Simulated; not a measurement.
# Cu3Se: one candidate structure

Aim: relax Cu3Se from this start, Cu3Au (L1_2) type (Pm-3m, No. 221), and see where it ends.

Computed with an electronic-structure code (DFT PBE, scalar-relativistic, plane waves, PAW, unless a step's input says otherwise).

## Step 1: The system as given

Symmetry: Pm-3m, No. 221, cubic system. Conventional cell: a = 3.979 Å, b = 3.979 Å, c = 3.979 Å, α = 90.00°, β = 90.00°, γ = 90.00°. Cu (site symmetry 4/mmm) has 8 Cu at 2.81 Å and 4 Se at 2.81 Å as nearest neighbours. Se (site symmetry m-3m) has 12 Cu at 2.81 Å as nearest neighbours.

Structure file:

```cif
data_structure
_symmetry_space_group_name_H-M 'Pm-3m'
_symmetry_Int_Tables_number 221
_cell_length_a 3.9791
_cell_length_b 3.9791
_cell_length_c 3.9791
_cell_angle_alpha 90.000
_cell_angle_beta 90.000
_cell_angle_gamma 90.000
_cell_volume 63.00
loop_
_atom_site_label
_atom_site_type_symbol
_atom_site_symmetry_multiplicity
_atom_site_Wyckoff_symbol
_atom_site_fract_x
_atom_site_fract_y
_atom_site_fract_z
_atom_site_occupancy
Cu1 Cu 3 c 0.00000 0.50000 0.50000 1
Se1 Se 1 a 0.00000 0.00000 0.00000 1
```

## Step 2: A first look at the start

File input.yaml:

```yaml
crystal:
  lattice:
    - [3.9790902682, 0.0, 0.0]
    - [0.0, 3.9790902682, 0.0]
    - [0.0, 0.0, 3.9790902682]
  atoms:
    - { symbol: Cu, position: [0.0, 0.5, 0.5], spin: 1.0 }
    - { symbol: Cu, position: [0.5, 0.0, 0.5], spin: 1.0 }
    - { symbol: Cu, position: [0.5, 0.5, 0.0], spin: 1.0 }
    - { symbol: Se, position: [0.0, 0.0, 0.0] }
basis:
  ecutwfc: 420
kpoints:
  mp_grid: { grid: [4, 4, 4] }
hamiltonian:
  xc: pbe
scf:
  occupations: { method: gaussian, width: 0.1 }
  lower_state_search: "off"
output:
  forces: true
  stress: true
  eigenvalues: true
  populations: true
magnetization:
  spin_polarized: true
```

Run with:

```bash
> dft run input.yaml --threads 1 --pin off --max-ram 2560MiB --backend cpu --events-out ev --progress --plain --runs-dir out
```

The program printed (excerpt; [...] marks lines left out):

```text
[...]
SCF converged after 16 iterations
Magnetization: 0.0000 μB (36.5000 up, 36.5000 down)
Absolute magnetization: 0.0000 μB (∫|ρ↑−ρ↓|, with the PAW one-centre terms)
Spin contamination: 0.0000 ħ² per cell (⟨S²⟩ above its minimum at these occupations)
Per-site moments (μB) at R_I (Å): [(7.547052921020506e-7, 1.1606272060340175), (7.547052921424647e-7, 1.1606272060340175), (7.547052925762435e-7, 1.1606272060340175), (3.2318521891901856e-6, 1.1606272060340175)]
Free energy (F): -25343.877774 eV
[...]
E sigma→0 (E₀):  -25343.868590 eV
Entropy (-TS):   -0.018366 eV (-4.592 meV/atom)
Fermi energy:    12.721212 eV
[...]
--- Forces (eV/Å), atoms counted from 1 ---
  atom   1  Cu     0.00000000     0.00000000    -0.00000000
  atom   2  Cu     0.00000000    -0.00000000     0.00000000
  atom   3  Cu     0.00000000    -0.00000000     0.00000000
  atom   4  Se     0.00000000     0.00000000     0.00000000
[...]
--- Stress (GPa, compression-positive) ---
      -10.269798       0.000000       0.000000
       -0.000000     -10.269798       0.000000
        0.000000       0.000000     -10.269798
  P = ⅓ Tr σ = -10.2698 GPa (-102.698 kbar)
--- Band table (eV; the first three rows and the last of 20) ---
[...]
--- Löwdin populations: 4 sites ---
  site symbol       q [e]    m [muB]
     0     Cu     18.6400     0.0000
     1     Cu     18.6400     0.0000
     2     Cu     18.6400     0.0000
     3     Se     16.5882     0.0000
  spilling = 0.006735 (of n_electrons = 73.000000)
```

Wall time 8.4 s (1 thread of Arm Neoverse V1, shared host); peak memory 0.34 GiB.

Site by site:

| atom | Löwdin electrons |
| --- | --- |
| Cu1 | 18.64 |
| Cu2 | 18.64 |
| Cu3 | 18.64 |
| Se4 | 16.59 |

The Löwdin counts miss 0.49 of the 73 electrons, which the atomic orbitals do not span, so they are no charges.

The probe gives pressure -10.3 GPa, largest force 0.00 eV/Å, gap on this mesh none (metal). With stress or forces this large, a rough relaxation on a coarse mesh goes ahead of the careful one.

## Step 3: Rough relaxation on the coarse mesh

File input.yaml:

```yaml
crystal:
  lattice:
    - [3.9790902682, 0.0, 0.0]
    - [0.0, 3.9790902682, 0.0]
    - [0.0, 0.0, 3.9790902682]
  atoms:
    - { symbol: Cu, position: [0.0, 0.5, 0.5] }
    - { symbol: Cu, position: [0.5, 0.0, 0.5] }
    - { symbol: Cu, position: [0.5, 0.5, 0.0] }
    - { symbol: Se, position: [0.0, 0.0, 0.0] }
basis:
  ecutwfc: 420
kpoints:
  mp_grid: { grid: [4, 4, 4] }
hamiltonian:
  xc: pbe
scf:
  occupations: { method: gaussian, width: 0.1 }
  lower_state_search: "off"
output:
  forces: true
  stress: true
  eigenvalues: true
relax:
  adjacent_minimum: "off"
  f_tol: 0.04
  max_steps: 70
  cell: { stress_tol: 0.4 }
```

Run with:

```bash
> dft run input.yaml --threads 1 --pin off --max-ram 2560MiB --backend cpu --events-out ev --progress --plain --runs-dir out
```

The program printed:

```text
Warning: RAYON_NUM_THREADS=1 ignored (pool sized by the plan → 1); use --threads N
Engine: dft, aarch64-unknown-linux-gnu
Pseudopotentials: kind: paw
Pseudopotential: Cu, paw, valence charge 19, recommended cutoff 420 eV (normal), Cu.paw
Pseudopotential: Se, paw, valence charge 16, recommended cutoff 420 eV (normal), Se.paw
Functional definition: PBE
  parameter kappa = 0.804
  parameter beta = 0.06672455060314922
  exchange = pbe_x(kappa = kappa, mu = beta*pi^2/3)
  correlation = pbe_c(beta = beta)
Crystal: 4 atoms, lattice volume = 63.002 Å³
Basis set: ecut = 420 eV, 1237 PW (Γ), exchange–correlation on 54×54×54 points (8 copies of the dense FFT grid, shifted against one another)
Bands: 44, of which v1, the nominal top of the filled ones, is band 37 counted from 1 (36 counted from 0)
Symmetry: 48 space group operations
Space group: Pm-3m (ITA 221), of the structure as read, at distance tolerance 4.0e-5 Å
k-points: 10 of 64
Non-local potential: Cu, projectors of the file, l = 0: 3, l = 1: 2, l = 2: 3, l = 3: 1
Non-local potential: Se, projectors of the file, l = 0: 2, l = 1: 2, l = 2: 3, l = 3: 1
PAW form: soft (Blöchl's): semilocal exchange-correlation on the pseudo side does not see the compensation charge
PAW one-centre angular grid: Cu, 590 points (default); XC on 64 Gauss nodes
PAW one-centre angular grid: Se, 590 points (default); XC on 64 Gauss nodes
Initial density: superposition of atomic densities (neutral atoms: chi_scale 0, normalization atom), corrected by the library's trained network
Initial wavefunctions: pseudopotential atomic-orbital guess
Functional: x = pbe(κ = 0.804, μ = 0.2195149727645171), c = pbe(β = 0.06672455060314922)
SCF iter   1: F=—  HF=-25343.881194 eV  |F-HF|=—  |Δ(HF+E_count)|=         —  Δρ=3.06e-3  dr2=1.31e-2  ethr=1.77e-3  ⟨swp⟩=6.5  Hψ=1484  notcnv=0  defer=1
preconditioner: auto → Resta (q_TF=auto, 2.796 Å⁻¹)  ε∞=12.5  [insulator: Δε(μ)=0.427 eV  Ē_g=8.617 eV  σ=0.100 eV  W_gap=0.56  n_scr=26 (ndim 8)  ℏωp=29.2 eV  f_vac=0.000  D(μ)=3.96/eV (n_scr^D=32)  ε∞_Penn≈12.5]
SCF iter   2: F=—  HF=-25343.879128 eV  |F-HF|=—  |Δ(HF+E_count)|=   2.07e-3  Δρ=1.72e-3  dr2=5.07e-3  ethr=1.80e-5  ⟨swp⟩=2.1  Hψ=613  notcnv=0  defer=1
SCF iter   3: F=—  HF=-25343.877912 eV  |F-HF|=—  |Δ(HF+E_count)|=   1.22e-3  Δρ=6.14e-4  dr2=2.89e-4  ethr=6.95e-6  ⟨swp⟩=2.0  Hψ=532  notcnv=0  defer=1
SCF iter   4: F=—  HF=-25343.877816 eV  |F-HF|=—  |Δ(HF+E_count)|=   9.64e-5  Δρ=2.70e-4  dr2=3.66e-5  ethr=3.96e-7  ⟨swp⟩=2.0  Hψ=665  notcnv=0  defer=1
SCF iter   5: F=—  HF=-25343.877775 eV  |F-HF|=—  |Δ(HF+E_count)|=   4.03e-5  Δρ=9.98e-5  dr2=5.53e-6  ethr=5.02e-8  ⟨swp⟩=2.0  Hψ=599  notcnv=0  defer=1
SCF iter   6: F=—  HF=-25343.877774 eV  |F-HF|=—  |Δ(HF+E_count)|=   1.73e-6  Δρ=2.76e-5  dr2=6.61e-7  ethr=7.58e-9  ⟨swp⟩=2.0  Hψ=665  notcnv=0  defer=1
SCF iter   7: F=-25343.877774 eV  HF=-25343.877774 eV  |F-HF|=4.92e-8  |Δ(HF+E_count)|=   1.79e-7  Δρ=9.67e-6  dr2=7.86e-8  ethr=1.37e-10  ⟨swp⟩=8.6  Hψ=1972  notcnv=0
SCF 1 converged in 7 iterations: F = -25343.877774 eV  dr2 = 7.86e-8
relax step   1: F+E_penalty+E_count = -25343.87777352 eV  Δ(F+E_penalty+E_count) = +0.000e0 eV  max|allowed force component| = 5.895e-29 eV/Å  Δτ_max = 0.0000 Å  P = -10.270 GPa  Ω = 63.002 Å³  (7 SCF iters, dr2 threshold 1.00e-7 eV, accepted)
Crystal: 4 atoms, lattice volume = 54.912 Å³
Basis set: ecut = 420 eV, 1045 PW (Γ), exchange–correlation on 54×54×54 points (8 copies of the dense FFT grid, shifted against one another)
Initial density: handed on by an earlier stage of this run
Initial wavefunctions: those handed on with the density
iter 1 solved again at ethr=3.53e-4 eV; its pass at ethr=3.10e-3 eV (dr2=2.58e-1 eV) is discarded
SCF iter   1: F=—  HF=-25344.234357 eV  |F-HF|=—  |Δ(HF+E_count)|=         —  Δρ=2.70e-2  dr2=2.59e-1  ethr=3.53e-4  ⟨swp⟩=1.0  Hψ=2141  notcnv=0
preconditioner: auto → Resta (q_TF=auto, 2.861 Å⁻¹)  ε∞=12.4  [insulator: Δε(μ)=0.207 eV  Ē_g=9.272 eV  σ=0.100 eV  W_gap=0.73  n_scr=18 (ndim 8)  ℏωp=31.3 eV  f_vac=0.000  D(μ)=1.88/eV (n_scr^D=18)  ε∞_Penn≈12.4]
SCF iter   2: F=—  HF=-25344.181482 eV  |F-HF|=—  |Δ(HF+E_count)|=   5.29e-2  Δρ=6.05e-3  dr2=2.83e-2  ethr=3.53e-4  ⟨swp⟩=2.0  Hψ=669  notcnv=0
SCF iter   3: F=—  HF=-25344.170898 eV  |F-HF|=—  |Δ(HF+E_count)|=   1.06e-2  Δρ=4.40e-3  dr2=1.22e-2  ethr=3.88e-5  ⟨swp⟩=3.0  Hψ=741  notcnv=0  defer=5
SCF iter   4: F=—  HF=-25344.167853 eV  |F-HF|=—  |Δ(HF+E_count)|=   3.05e-3  Δρ=1.22e-3  dr2=8.67e-4  ethr=1.67e-5  ⟨swp⟩=2.0  Hψ=543  notcnv=0  defer=5
SCF iter   5: F=—  HF=-25344.167871 eV  |F-HF|=—  |Δ(HF+E_count)|=   1.83e-5  Δρ=2.41e-4  dr2=8.30e-5  ethr=1.19e-6  ⟨swp⟩=2.0  Hψ=568  notcnv=0  defer=5
SCF iter   6: F=—  HF=-25344.167850 eV  |F-HF|=—  |Δ(HF+E_count)|=   2.05e-5  Δρ=6.82e-5  dr2=2.08e-6  ethr=1.14e-7  ⟨swp⟩=2.0  Hψ=656  notcnv=0  defer=5
SCF iter   7: F=—  HF=-25344.167849 eV  |F-HF|=—  |Δ(HF+E_count)|=   8.50e-7  Δρ=3.51e-5  dr2=7.54e-7  ethr=5.48e-10  ⟨swp⟩=9.2  Hψ=2083  notcnv=0
SCF iter   8: F=-25344.167849 eV  HF=-25344.167849 eV  |F-HF|=1.10e-7  |Δ(HF+E_count)|=   2.82e-7  Δρ=1.18e-5  dr2=1.22e-7  ethr=5.48e-10  ⟨swp⟩=5.8  Hψ=1645  notcnv=0
SCF 2 converged in 8 iterations: F = -25344.167849 eV  dr2 = 1.22e-7
relax step   2: F+E_penalty+E_count = -25344.16784905 eV  Δ(F+E_penalty+E_count) = -2.901e-1 eV  max|allowed force component| = 1.492e-29 eV/Å  Δτ_max = 0.0000 Å  P = +0.509 GPa  Ω = 54.912 Å³  energy of the carried Pulay correction = +3.696e-3 eV  (8 SCF iters, dr2 threshold 4.00e-7 eV, accepted)
Crystal: 4 atoms, lattice volume = 55.247 Å³
iter 1 solved again at ethr=7.47e-7 eV; its pass at ethr=3.10e-3 eV (dr2=5.45e-4 eV) is discarded
SCF iter   1: F=—  HF=-25344.168235 eV  |F-HF|=—  |Δ(HF+E_count)|=         —  Δρ=1.31e-3  dr2=6.17e-4  ethr=7.47e-7  ⟨swp⟩=2.0  Hψ=1848  notcnv=0
preconditioner: auto → Kerker (q_TF=auto, 2.858 Å⁻¹)  [metal: Δε(μ)=0.079 eV  Ē_g=9.361 eV  σ=0.100 eV  W_gap=0.40  n_scr=26 (ndim 8)  ℏωp=31.2 eV  f_vac=0.000  D(μ)=3.45/eV (n_scr^D=32)]
SCF iter   2: F=—  HF=-25344.168111 eV  |F-HF|=—  |Δ(HF+E_count)|=   1.24e-4  Δρ=3.10e-4  dr2=7.00e-5  ethr=7.47e-7  ⟨swp⟩=2.0  Hψ=591  notcnv=0
SCF iter   3: F=—  HF=-25344.168061 eV  |F-HF|=—  |Δ(HF+E_count)|=   4.99e-5  Δρ=2.24e-4  dr2=3.22e-5  ethr=9.59e-8  ⟨swp⟩=2.3  Hψ=622  notcnv=0
SCF iter   4: F=—  HF=-25344.168054 eV  |F-HF|=—  |Δ(HF+E_count)|=   7.03e-6  Δρ=7.04e-5  dr2=3.76e-6  ethr=4.41e-8  ⟨swp⟩=2.0  Hψ=552  notcnv=0
iter 5 did not close the SCF: its close was put off for the readings that it lacked (scf_convergence_deferred on its scf_iter line)
SCF iter   5: F=-25344.168053 eV  HF=-25344.168054 eV  |F-HF|=3.62e-7  |Δ(HF+E_count)|=   2.29e-7  Δρ=1.79e-5  dr2=3.58e-7  ethr=5.15e-9  ⟨swp⟩=2.2  Hψ=626  notcnv=0
SCF iter   6: F=-25344.168054 eV  HF=-25344.168054 eV  |F-HF|=6.41e-8  |Δ(HF+E_count)|=   2.82e-8  Δρ=7.19e-6  dr2=6.82e-8  ethr=4.91e-10  ⟨swp⟩=3.0  Hψ=1638  notcnv=0
SCF 3 converged in 6 iterations: F = -25344.168054 eV  dr2 = 6.82e-8
relax step   3: F+E_penalty+E_count = -25344.16805375 eV  Δ(F+E_penalty+E_count) = -2.047e-4 eV  max|allowed force component| = 1.183e-29 eV/Å  Δτ_max = 0.0000 Å  P = -0.154 GPa  Ω = 55.247 Å³  energy of the carried Pulay correction = +3.533e-3 eV  (6 SCF iters, dr2 threshold 4.00e-7 eV, accepted)
Initial wavefunctions: pseudopotential atomic-orbital guess (no wavefunctions were taken with the density)
iter 1 solved again at ethr=1.02e-8 eV; its pass at ethr=3.10e-3 eV (dr2=7.46e-6 eV) is discarded
SCF iter   1: F=—  HF=-25344.163075 eV  |F-HF|=—  |Δ(HF+E_count)|=         —  Δρ=3.07e-4  dr2=9.93e-6  ethr=1.02e-8  ⟨swp⟩=3.6  Hψ=2880  notcnv=0
preconditioner: auto → Kerker (q_TF=auto, 2.858 Å⁻¹)  [metal: Δε(μ)=0.084 eV  Ē_g=9.354 eV  σ=0.100 eV  W_gap=0.42  n_scr=26 (ndim 8)  ℏωp=31.2 eV  f_vac=0.000  D(μ)=3.39/eV (n_scr^D=32)]
SCF iter   2: F=—  HF=-25344.163098 eV  |F-HF|=—  |Δ(HF+E_count)|=   2.28e-5  Δρ=3.33e-4  dr2=3.49e-5  ethr=1.02e-8  ⟨swp⟩=2.0  Hψ=806  notcnv=0
SCF iter   3: F=—  HF=-25344.163058 eV  |F-HF|=—  |Δ(HF+E_count)|=   3.99e-5  Δρ=9.75e-5  dr2=2.96e-6  ethr=1.02e-8  ⟨swp⟩=2.0  Hψ=620  notcnv=0
SCF iter   4: F=—  HF=-25344.163067 eV  |F-HF|=—  |Δ(HF+E_count)|=   9.09e-6  Δρ=1.15e-5  dr2=9.46e-8  ethr=4.06e-9  ⟨swp⟩=2.0  Hψ=624  notcnv=0
SCF iter   5: F=—  HF=-25344.163068 eV  |F-HF|=—  |Δ(HF+E_count)|=   1.66e-7  Δρ=4.39e-6  dr2=7.13e-9  ethr=1.30e-10  ⟨swp⟩=2.1  Hψ=807  notcnv=0
SCF iter   6: F=—  HF=-25344.163068 eV  |F-HF|=—  |Δ(HF+E_count)|=   1.15e-8  Δρ=2.94e-6  dr2=3.51e-9  ethr=3.51e-12  ⟨swp⟩=5.9  Hψ=1735  notcnv=0
SCF iter   7: F=-25344.163068 eV  HF=-25344.163068 eV  |F-HF|=3.93e-10  |Δ(HF+E_count)|=  7.20e-10  Δρ=6.98e-7  dr2=6.45e-10  ethr=3.51e-12  ⟨swp⟩=4.3  Hψ=1455  notcnv=0
SCF 4 converged in 7 iterations: F = -25344.163068 eV  dr2 = 6.45e-10
relax step   4: F+E_penalty+E_count = -25344.16306759 eV  Δ(F+E_penalty+E_count) = +4.986e-3 eV  max|allowed force component| = 2.064e-29 eV/Å  Δτ_max = 0.0000 Å  P = -0.107 GPa  Ω = 55.247 Å³  stress off target by 1.07e-1 GPa  SCF on the basis re-selected at this cell (its energy is not comparable with the rows above)  (7 SCF iters)
basis re-selected at this cell: Δ(F+E_penalty+E_count) = +4.986e-3 eV, ΔP = +0.047 GPa vs the last step (what re-selecting the basis moved, of the pressure what is left beyond the Pulay correction that the steps carried, after the strain that the cell walked since its last selection, with what the two solves' SCF thresholds leave and, on support functions, any second-order correction that the steps lacked; it is no measure of the basis error at this ecutwfc). This SCF's stress stands 1.07e-1 GPa from its target on what of the cell is left free (relax.cell.stress_tol is 4.00e-1 GPa) and its largest allowed force component is 2.06e-29 eV/Å (relax.f_tol is 4.00e-2 eV/Å): within both
SCF converged after 7 iterations
Free energy (F): -25344.163068 eV
Harris-Foulkes:  -25344.163068 eV  (|F-HF|=3.93e-10)
Internal energy: -25344.146163 eV  (E = F + TS)
E sigma→0 (E₀):  -25344.154615 eV
Entropy (-TS):   -0.016905 eV (-4.226 meV/atom)
Fermi energy:    15.259141 eV
--- Per-component energies (eV) ---
  E_band       = -1443.444847
  E_kinetic    = 1017.761108
  E_local      = -14740.080588  (includes V_loc(G=0)·N_el)
  E_nonlocal   = 593.698647
  E_hartree    = 6647.465714
  E_xc         = -370.461284
  E_vxc        = -441.754571  (∫ρ·V_xc dr)
  E_paw        = -6916.911360  (= ΣΔE_a)
  E_vpaw       = -1168.001679  (= ΣTr[D̂ρ^β])
  E_aug_tail   = 0.000432  (compensation charges beyond the density's cutoff)
  E_ewald      = -11575.618832
  E_smearing   = -0.016905  (= −TS)
  E_closure    = -0.000000  (closes the sum)
  Σ components = -25344.163068   (vs F -25344.163068, Δ=0.00e0)
--- Forces (eV/Å), atoms counted from 1 ---
  atom   1  Cu    -0.00000000    -0.00000000     0.00000000
  atom   2  Cu     0.00000000     0.00000000    -0.00000000
  atom   3  Cu     0.00000000     0.00000000    -0.00000000
  atom   4  Se     0.00000000    -0.00000000    -0.00000000
  max |Σ_I F_I| component: 4.68e-29 eV/Å
--- Stress (GPa, compression-positive) ---
       -0.106694      -0.000000      -0.000000
       -0.000000      -0.106694       0.000000
       -0.000000       0.000000      -0.106694
  P = ⅓ Tr σ = -0.1067 GPa (-1.067 kbar)
--- Band table (eV; the first three rows and the last of 10) ---
  k-point 0: bands = ["-97.1428", "-97.1363", "-97.1363", "-54.5480", "-54.5480", "-54.5480", "-54.5337", "-54.5337", "-54.5337", "-54.4971", "-54.4971", "-54.4971", "-33.4615", "-33.4615", "-33.4603", "-33.4603", "-33.4603", "0.2224", "9.9759", "11.3283", "11.3283", "11.5859", "11.5859", "11.5859", "11.6252", "11.6252", "11.6252", "12.7886", "12.7886", "12.7886", "13.2774", "13.2774", "13.4792", "13.5081", "13.6823", "13.6823", "13.6823", "19.1797", "19.1797", "21.5060", "21.5060", "21.5060", "25.9973", "25.9973"]
  k-point 1: bands = ["-97.1420", "-97.1372", "-97.1364", "-54.5454", "-54.5454", "-54.5441", "-54.5345", "-54.5345", "-54.5338", "-54.5014", "-54.4990", "-54.4990", "-33.4614", "-33.4612", "-33.4604", "-33.4604", "-33.4603", "0.5240", "8.4950", "10.7918", "10.8734", "10.8734", "11.6437", "11.6940", "12.1224", "12.1224", "12.1788", "12.6795", "13.1172", "13.1327", "13.1327", "13.2612", "13.3577", "13.6827", "13.9385", "13.9385", "14.7166", "18.8733", "19.3825", "20.4159", "20.4159", "22.3815", "23.5707", "24.9308"]
  k-point 2: bands = ["-97.1407", "-97.1386", "-97.1364", "-54.5417", "-54.5417", "-54.5391", "-54.5363", "-54.5363", "-54.5339", "-54.5066", "-54.5010", "-54.5010", "-33.4614", "-33.4609", "-33.4604", "-33.4604", "-33.4603", "0.8898", "7.1611", "10.5807", "10.5807", "11.2526", "11.8347", "12.0987", "12.4084", "12.4084", "12.4782", "12.5379", "12.8657", "12.8657", "12.8669", "13.0031", "13.3168", "13.6830", "14.7590", "14.8530", "14.8530", "18.2584", "18.9418", "18.9418", "19.7856", "21.8433", "25.9903", "25.9903"]
  k-point 9: bands = ["-97.1385", "-97.1385", "-97.1385", "-54.5529", "-54.5529", "-54.5529", "-54.5391", "-54.5200", "-54.5200", "-54.5200", "-54.4903", "-54.4903", "-33.4606", "-33.4606", "-33.4606", "-33.4605", "-33.4605", "1.6257", "9.7992", "9.7992", "9.7992", "10.9809", "10.9809", "10.9809", "12.3652", "12.3652", "12.3652", "12.8188", "12.8188", "12.8188", "12.9029", "12.9767", "12.9767", "13.5491", "13.5491", "13.5491", "14.1903", "16.7709", "16.7709", "16.7709", "25.0973", "25.0973", "25.0973", "30.5593"]
--- Relaxed structure (3 steps of the walk, 3 accepted, 1 SCFs on fresh bases) ---
  F+E_penalty+E_count = -25344.16306759 eV   max|allowed force component| = 2.064e-29 eV/Å   (the final SCF, on the basis selected at the relaxed cell)
  cell:  # Å, volume = 55.2473 Å³
    - [3.8086439522640863, 3.209883240645393e-34, -6.419766481290786e-35]
    - [3.209883240645393e-34, 3.8086439522640863, 0.0]
    - [0.0, 0.0, 3.8086439522640863]
  atoms:
    - { symbol: Cu, position: [-8.26854909011492e-35, 0.5, 0.5] }
    - { symbol: Cu, position: [0.5, 5.722440986147688e-35, 0.5] }
    - { symbol: Cu, position: [0.5, 0.5, 3.529258757975502e-36] }
    - { symbol: Se, position: [1.4117035031844065e-35, -1.0335686362643186e-35, -2.5208991128357153e-36] }
```

It took 10 s on 1 thread of Arm Neoverse V1, shared host; peak memory 0.33 GiB.

The steps of the relaxation:

| step | E - E(step 1) (eV/cell) | largest force component (eV/Å) | pressure (GPa) | volume (Å³) |
| --- | --- | --- | --- | --- |
| 1 | 0.0000 | 0.0000 | -10.27 | 63.00 |
| 2 | -0.2901 | 0.0000 | 0.51 | 54.91 |
| 3 | -0.2903 | 0.0000 | -0.15 | 55.25 |
| 4 | -0.2853 | 0.0000 | -0.11 | 55.25 |

Step 1 is the start. Step 4 repeats the geometry before it on a plane-wave basis chosen anew for that cell, so its energy need not be comparable with the rows above.

|  | before | after | change |
| --- | --- | --- | --- |
| a (Å) | 3.979 | 3.809 | -4.3 % |
| b (Å) | 3.979 | 3.809 | -4.3 % |
| c (Å) | 3.979 | 3.809 | -4.3 % |
| volume (Å³/atom) | 15.75 | 13.81 | -12.3 % |
| shortest distance (Å) | 2.814 | 2.693 | -4.3 % |
| space group (0.01 Å) | Pm-3m | Pm-3m | same |

Forces and stress were held to the start's 48 operations: a distortion of lower symmetry was not tested.

(Part 1 of 2 ends here.)
